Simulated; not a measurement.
# WSe2 (bilayer, stacking AA' type, one sheet): optics inputs, tried as typed, part 3 of 3

Which of these optics inputs for WSe2 (bilayer, stacking AA' type, one sheet) end well? Each is run as it stands.

Plane waves, PAW; the settings change from run to run, as each input shows; one sheet in a cell with vacuum, so ε is a mean over the cell's height; no spin polarisation; no spin-orbit coupling unless a run is so named.

## Step 4: Try 3

input.yaml reads:

```yaml
crystal:
  lattice:
    - [3.2992626282, 0.0, 0.0]
    - [-1.6496313141, 2.8572452497, 0.0]
    - [0.0, 0.0, 44.8155508752]
  atoms:
    - { symbol: W, position: [0.3333333333, 0.6666666667, 0.2389424771] }
    - { symbol: Se, position: [0.6666666667, 0.3333333333, 0.2761147521] }
    - { symbol: Se, position: [0.6666666667, 0.3333333333, 0.2018037497] }
    - { symbol: W, position: [0.6666666667, 0.3333333333, 0.3858406495] }
    - { symbol: Se, position: [0.3333333333, 0.6666666667, 0.4229793769] }
    - { symbol: Se, position: [0.3333333333, 0.6666666667, 0.3486683745] }
  periodic: [true, true, false]
kpoints:
  mp_grid: { grid: [6, 6, 1] }
hamiltonian:
  xc: r2scan
scf:
  occupations: { method: fixed }
output:
  optics:
    e_range: [2, 20]
    de: 0.2
    sigma: 0.15
    scissors: 0.3
    scheme: fermi_dirac
    bands: scf
    kdotp_interpolation: "off"
```

On the command line:

```
> dft run input.yaml --threads 4 --pin off --max-ram 5529MiB --backend cpu --events-out ev --progress --plain --runs-dir out
```

Output:

```text
Warning: RAYON_NUM_THREADS=4 ignored (pool sized by the plan → 4); use --threads N
Engine: dft, x86_64-unknown-linux-gnu
Pseudopotentials: kind: paw
Pseudopotential: W, paw, valence charge 14, recommended cutoff 500 eV (meta_gga), W.paw
Pseudopotential: Se, paw, valence charge 16, recommended cutoff 500 eV (meta_gga), Se.paw
Functional definition: r2SCAN
  parameter k0 = 0.174
  parameter k1 = 0.065
  parameter a1 = 4.9479
  exchange = r2scan_x(k0 = k0, k1 = k1, a1 = a1)
  correlation = r2scan_c
Crystal: 6 atoms, lattice volume = 422.467 Å³
Basis set: ecut = 500 eV, 10555 PW (Γ), exchange–correlation on 100×100×1440 points (64 copies of the dense FFT grid, shifted against one another)
Bands: 56, of which v1, the nominal top of the filled ones, is band 46 counted from 1 (45 counted from 0)
Symmetry: 12 space group operations
Space group: P-3m1 (ITA 164), of the structure as read, at distance tolerance 7.5e-5 Å
k-points: 7 of 36
Non-local potential: W, projectors of the file, l = 0: 3, l = 1: 2, l = 2: 2, l = 3: 1
Non-local potential: Se, projectors of the file, l = 0: 2, l = 1: 2, l = 2: 3, l = 3: 1
PAW form: soft (Blöchl's): semilocal exchange-correlation on the pseudo side does not see the compensation charge
PAW frozen core: W, regenerated for the run's functional (the file was generated under x = pbe(κ = 0.804, μ = 0.2195149727645171), c = pbe(β = 0.06672455060314922))
PAW frozen core: Se, regenerated for the run's functional (the file was generated under x = pbe(κ = 0.804, μ = 0.2195149727645171), c = pbe(β = 0.06672455060314922))
PAW one-centre angular grid: W, 590 points (default); XC on 160 Gauss nodes
PAW one-centre angular grid: Se, 590 points (default); XC on 160 Gauss nodes
Initial density: superposition of atomic densities (neutral atoms: chi_scale 0, normalization atom), corrected by the library's trained network
Initial wavefunctions: pseudopotential atomic-orbital guess
Functional: x = r2scan, c = r2scan; τ floored in thin density (d = 2e-4 eV/Å³)
SCF iter   1: F=—  HF=-42710.582484 eV  |F-HF|=—  |Δ(HF+E_count)|=         —  Δρ=3.12e-3  dr2=6.38e-2  dr2_τ=8.97e-2  ethr=1.77e-3  ⟨swp⟩=6.7  Hψ=1624  notcnv=0  defer=50
preconditioner: auto → Resta (q_TF=auto, 2.116 Å⁻¹)  ε∞=2.3  [insulator: Δε(μ)=1.535 eV  Ē_g=9.372 eV  n_scr=30 (ndim 8)  ℏωp=10.8 eV  f_vac=0.700  ε∞_Penn≈2.3  vacuum switching on, ρ_ref=6.4e-3 e/Å³]
SCF iter   2: F=—  HF=-42710.713134 eV  |F-HF|=—  |Δ(HF+E_count)|=   1.31e-1  Δρ=2.31e-3  dr2=8.21e-2  dr2_τ=2.12e-3  ethr=6.93e-5  ⟨swp⟩=4.1  Hψ=953  notcnv=0  defer=56
SCF iter   3: F=—  HF=-42710.712102 eV  |F-HF|=—  |Δ(HF+E_count)|=   1.03e-3  Δρ=1.52e-3  dr2=1.99e-2  dr2_τ=4.31e-4  ethr=6.93e-5  ⟨swp⟩=3.7  Hψ=589  notcnv=0  defer=56
SCF iter   4: F=—  HF=-42710.714857 eV  |F-HF|=—  |Δ(HF+E_count)|=   2.75e-3  Δρ=7.34e-4  dr2=2.38e-3  dr2_τ=1.05e-4  ethr=2.16e-5  ⟨swp⟩=3.0  Hψ=585  notcnv=0  defer=56
SCF iter   5: F=—  HF=-42710.715987 eV  |F-HF|=—  |Δ(HF+E_count)|=   1.13e-3  Δρ=2.58e-4  dr2=6.92e-4  dr2_τ=8.67e-5  ethr=2.58e-6  ⟨swp⟩=4.3  Hψ=721  notcnv=0  defer=56
SCF iter   6: F=—  HF=-42710.715985 eV  |F-HF|=—  |Δ(HF+E_count)|=   2.71e-6  Δρ=8.10e-5  dr2=6.47e-5  dr2_τ=5.53e-7  ethr=7.52e-7  ⟨swp⟩=2.6  Hψ=516  notcnv=0  defer=54
SCF iter   7: F=—  HF=-42710.715999 eV  |F-HF|=—  |Δ(HF+E_count)|=   1.40e-5  Δρ=2.25e-5  dr2=4.46e-6  dr2_τ=7.95e-8  ethr=7.03e-8  ⟨swp⟩=3.1  Hψ=667  notcnv=0  defer=51
SCF iter   8: F=—  HF=-42710.716055 eV  |F-HF|=—  |Δ(HF+E_count)|=   5.59e-5  Δρ=8.08e-6  dr2=5.32e-7  dr2_τ=7.68e-9  ethr=4.84e-9  ⟨swp⟩=3.1  Hψ=648  notcnv=0  defer=50
SCF iter   9: F=—  HF=-42710.716055 eV  |F-HF|=—  |Δ(HF+E_count)|=   3.32e-7  Δρ=1.27e-6  dr2=9.24e-9  dr2_τ=4.26e-10  ethr=5.78e-10  ⟨swp⟩=3.3  Hψ=747  notcnv=0  defer=50
SCF iter  10: F=—  HF=-42710.716055 eV  |F-HF|=—  |Δ(HF+E_count)|=   2.03e-8  Δρ=4.47e-7  dr2=1.72e-9  dr2_τ=1.02e-10  ethr=1.00e-11  ⟨swp⟩=3.6  Hψ=833  notcnv=0  defer=50
SCF iter  11: F=—  HF=-42710.716055 eV  |F-HF|=—  |Δ(HF+E_count)|=  8.00e-10  Δρ=1.13e-7  dr2=2.53e-10  dr2_τ=4.56e-12  ethr=1.87e-12  ⟨swp⟩=3.1  Hψ=803  notcnv=0  defer=50
SCF iter  12: F=—  HF=-42710.716055 eV  |F-HF|=—  |Δ(HF+E_count)|=  3.13e-10  Δρ=7.71e-8  dr2=2.19e-10  dr2_τ=2.34e-12  ethr=1.00e-12  ⟨swp⟩=2.9  Hψ=558  notcnv=0  defer=50
SCF iter  13: F=—  HF=-42710.716055 eV  |F-HF|=—  |Δ(HF+E_count)|=  8.00e-11  Δρ=2.59e-8  dr2=1.30e-11  dr2_τ=5.71e-14  ethr=1.00e-12  ⟨swp⟩=1.9  Hψ=434  notcnv=0  defer=50
SCF iter  14: F=-42710.716055 eV  HF=-42710.716055 eV  |F-HF|=5.24e-10  |Δ(HF+E_count)|=  1.31e-10  Δρ=7.10e-9  dr2=8.58e-13  dr2_τ=4.85e-15  ethr=1.00e-12  ⟨swp⟩=20.9  Hψ=2106  notcnv=0
SCF 1 converged in 14 iterations: F = -42710.716055 eV  dr2 = 8.58e-13
NSCF: frozen V_eff on 1 k-points
NSCF: frozen V_eff on 1 k-points
NSCF: frozen V_eff on 1 k-points
SCF converged after 14 iterations
Free energy (F): -42710.716055 eV
Harris-Foulkes:  -42710.716055 eV  (|F-HF|=5.24e-10)
Internal energy: -42710.716055 eV  (E = F + TS)
E sigma→0 (E₀):  -42710.716055 eV
Fermi energy:    -5.189224 eV
--- Per-component energies (eV) ---
  E_band       = -3400.474046
  E_kinetic    = 1380.931369
  E_local      = -584618.668186  (includes V_loc(G=0)·N_el)
  E_nonlocal   = -2376.619984
  E_hartree    = 291276.121069
  E_xc         = -893.032245
  E_vxc        = -945.391470  (∫ρ·V_xc dr)
  E_paw        = -24887.437767  (= ΣΔE_a)
  E_vpaw       = 559.255810  (= ΣTr[D̂ρ^β])
  E_aug_tail   = -0.000954  (compensation charges beyond the density's cutoff)
  E_vtau       = 47.776961  (kinetic-family band-sum trace: ∫τ·v_τ [+ j·A + Jᵃ·Aᵃ] dr)
  E_ewald      = 277416.225622
  E_core_change = -8.234979  (= ΣΔE_core)
  E_smearing   = -0.000000  (= −TS)
  E_closure    = 0.000000  (closes the sum)
  Σ components = -42710.716055   (vs F -42710.716055, Δ=0.00e0)
--- Band table (eV; the first three rows and the last of 7) ---
  k-point 0: bands = ["-81.2103", "-81.2103", "-53.7008", "-53.7008", "-53.7007", "-53.7007", "-53.6953", "-53.6953", "-53.6953", "-53.6953", "-53.6700", "-53.6700", "-53.6698", "-53.6698", "-53.6612", "-53.6612", "-53.6612", "-53.6612", "-53.6560", "-53.6558", "-53.6457", "-53.6456", "-44.8491", "-44.8491", "-44.7249", "-44.7249", "-44.7249", "-44.7249", "-20.8117", "-20.7085", "-19.4822", "-19.3098", "-12.0510", "-11.5534", "-8.1210", "-7.8387", "-7.8387", "-7.8313", "-7.8313", "-7.0463", "-6.6683", "-6.6683", "-6.6457", "-6.6457", "-5.7859", "-5.1892", "-2.2072", "-2.2072", "-2.1790", "-2.1790", "-2.0525", "-2.0525", "-1.9750 (-1.9750°)", "-1.9750 (-1.9750°)", "-0.2881", "-0.1787"]
  k-point 1: bands = ["-81.2075", "-81.2075", "-53.7008", "-53.7007", "-53.6995", "-53.6995", "-53.6953", "-53.6953", "-53.6940", "-53.6940", "-53.6705", "-53.6703", "-53.6702", "-53.6700", "-53.6617", "-53.6617", "-53.6613", "-53.6613", "-53.6555", "-53.6552", "-53.6451", "-53.6451", "-44.8359", "-44.8359", "-44.7868", "-44.7868", "-44.7392", "-44.7392", "-20.3907", "-20.2893", "-19.2665", "-19.1121", "-11.5347", "-11.0428", "-8.9342", "-8.9061", "-8.6948", "-8.1782", "-7.4578", "-7.4382", "-7.2817", "-7.2516", "-6.8720", "-6.5343", "-5.9316", "-5.7034", "-3.0756", "-2.8016", "-2.5597", "-2.5293", "-2.4172", "-2.3434", "-1.6112", "-1.5323", "0.4235", "0.4376"]
  k-point 2: bands = ["-81.2019", "-81.2019", "-53.7008", "-53.7008", "-53.6971", "-53.6971", "-53.6953", "-53.6953", "-53.6916", "-53.6916", "-53.6714", "-53.6712", "-53.6706", "-53.6703", "-53.6627", "-53.6627", "-53.6617", "-53.6617", "-53.6543", "-53.6541", "-53.6439", "-53.6439", "-44.9086", "-44.9086", "-44.8096", "-44.8096", "-44.7676", "-44.7676", "-19.3777", "-19.2925", "-18.7585", "-18.6577", "-11.1136", "-10.9568", "-10.2416", "-9.9258", "-9.8589", "-9.6519", "-8.1677", "-8.1291", "-7.5222", "-7.2299", "-6.7193", "-6.6574", "-6.6206", "-6.5153", "-3.1242", "-2.9118", "-2.8381", "-2.7786", "-1.9177", "-1.4398", "-0.9444", "-0.7590", "1.0428", "1.4268"]
  k-point 6: bands = ["-81.1978", "-81.1978", "-53.6986", "-53.6986", "-53.6976", "-53.6975", "-53.6929", "-53.6929", "-53.6921", "-53.6921", "-53.6720", "-53.6717", "-53.6710", "-53.6710", "-53.6629", "-53.6629", "-53.6623", "-53.6623", "-53.6534", "-53.6534", "-53.6430", "-53.6430", "-44.9086", "-44.9086", "-44.8803", "-44.8803", "-44.7898", "-44.7898", "-18.3796", "-18.3796", "-18.2456", "-18.2456", "-10.9705", "-10.8881", "-10.8289", "-10.8289", "-9.9257", "-9.8120", "-9.3228", "-9.3228", "-8.7593", "-8.7593", "-7.7845", "-7.7845", "-5.3712", "-5.2687", "-3.6100", "-3.6100", "-2.5307", "-1.9866", "-1.5986", "-1.5986", "-0.0995", "-0.0995", "1.1218", "1.2008"]
  ° read free of the cell's end (the report's vacuum.weakly_bound_levels)
```

Run time: 15 s. Hardware: 4 threads of Intel Xeon Platinum 8175M at 2.50GHz (Skylake/Cascade Lake), shared host; peak memory 1.9 GiB.

From the head of optics.tsv:

```
# eps_inf(xx yy zz) = 4.458512 4.458512 2.700678
# eps_inf_bands = summed_by_request
# eps_inf_summed_bands(xx yy zz) = 4.458512 4.458512 2.700678
# eps_inf_relative_error = 0.1451
# f_sum_n_eff(xx yy zz) = 28.060989 28.060989 27.404280 of n_electrons = 92.000000
# n_bands = 56
# valid_up_to_ev = 3.810531
# least_direct_gap_ev = 1.658780e0 at k(fractional) = 0.333333 0.333333 0.000000, k_point = 6, channel = 0, bands = 45 46 (counted from 0)
```

The dielectric function from optics.tsv (yy equals xx), cut at 3.8 eV, above which the bands summed leave lines out:

```tsv
E (eV)	ε₂ xx	ε₂ zz	ε₁ xx	ε₁ zz
2.00	3.06	0.00	5.26	3.00
2.20	2.24	0.01	4.13	3.10
2.40	1.27	0.04	4.78	3.23
2.60	1.63	0.12	6.09	3.40
2.80	3.18	0.33	6.72	3.54
3.00	4.90	0.55	6.06	3.53
3.20	5.77	0.67	4.35	3.47
3.40	5.07	0.69	2.85	3.40
3.60	4.20	0.61	2.97	3.50
3.80	4.76	0.68	3.30	3.76
```

Tallest peaks of ε₂ in the range shown (mean of the periodic axes): 5.8 at 3.20 eV.

## Step 5: How the runs ended

What follows sums up all 3 parts.

| try | settings | ended | result | fault | time |
| --- | --- | --- | --- | --- | --- |
| 1 | PBE, 1×1×1, gaussian width 0.05 eV, scissors 1 eV | converged | ε∞ 4.02 (xx, yy), 2.94 (zz); tallest peak of ε₂: 8.2 at 3.40 eV | the mesh is a single k point | 26 s |
| 2 | LDA, 6×6×1, gaussian width 0.05 eV, scissors 0.3 eV | converged | ε∞ 4.62 (xx, yy), 2.93 (zz); tallest peak of ε₂: 7.3 at 3.10 eV (complete to 4.6 eV) |  | 28 s |
| 3 | r2SCAN, 6×6×1, fermi-dirac width 0.15 eV, scissors 0.3 eV | converged | ε∞ 4.46 (xx, yy), 2.70 (zz); tallest peak of ε₂: 5.8 at 3.20 eV (complete to 3.8 eV) |  | 15 s |

3 converged. Among the runs without a faulty setting ε∞ spans 4.46 (r2SCAN, scissors 0.3 eV) to 4.62 (LDA, scissors 0.3 eV); the bands summed and other settings may differ too, as the inputs show. For a sheet, ε refers to the whole height of the cell: in the plane ε − 1 falls as one over that height. These values shouldn't be quoted for the material: the settings weren't chosen for accuracy.
